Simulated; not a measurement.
# LuF3: the cost of one run

Method: DFT PBE, scalar-relativistic, plane waves, PAW.

**1. The structure to begin with**

It takes space group P-3m1 (No. 164, trigonal). The conventional cell has a = 3.816 Å, b = 3.816 Å, c = 4.207 Å, α = 90.00°, β = 90.00°, γ = 120.00°. F (site symmetry 3m) has 3 Lu at 2.25 Å as nearest neighbours. Around F (site symmetry -3m) lie 2 Lu at 2.10 Å. Lu (site symmetry -3m) has 8 F at 2.10 to 2.25 Å as nearest neighbours.

As a file:

```xyz
4
Lattice="3.8159 0.0000 0.0000 -1.9079 3.3047 0.0000 0.0000 0.0000 4.2072" Properties=species:S:1:pos:R:3 pbc="T T T"
F     0.0000    2.2031    2.5663
F     1.9079    1.1016    1.6408
F     0.0000    0.0000    0.0000
Lu    0.0000    0.0000    2.1036
```

The structure comes from the Materials Project (structure only).

(A quick probe on a coarse mesh, which set the mesh and smearing, is not shown.)

**3. A loose first relaxation**

The input, input.yaml:

```yaml
crystal:
  lattice:
    - [3.8158859602, 0.0, 0.0]
    - [-1.9079429801, 3.3046541795, 0.0]
    - [0.0, 0.0, 4.2071869973]
  atoms:
    - { symbol: F, position: [0.3333333333, 0.6666666667, 0.60998933] }
    - { symbol: F, position: [0.6666666667, 0.3333333333, 0.39001067] }
    - { symbol: F, position: [0.0, 0.0, 0.0] }
    - { symbol: Lu, position: [0.0, 0.0, 0.5] }
basis:
  ecutwfc: 420
kpoints:
  mp_grid: { grid: [6, 6, 6] }
hamiltonian:
  xc: pbe
scf:
  occupations: { method: gaussian, width: 0.1 }
output:
  forces: true
  stress: true
  eigenvalues: true
relax:
  adjacent_minimum: "off"
  f_tol: 0.05
  max_steps: 80
  cell: { stress_tol: 0.5 }
```

On the command line:

```console
$ dft run input.yaml --threads 2 --pin off --max-ram 5632MiB --backend cpu --events-out ev --progress --plain --runs-dir out
```

**Question.** How long does this run take on 2 threads of Arm Neoverse V1, shared host, and how much memory does it need?

About 12 s, with a peak of 0.36 GiB.
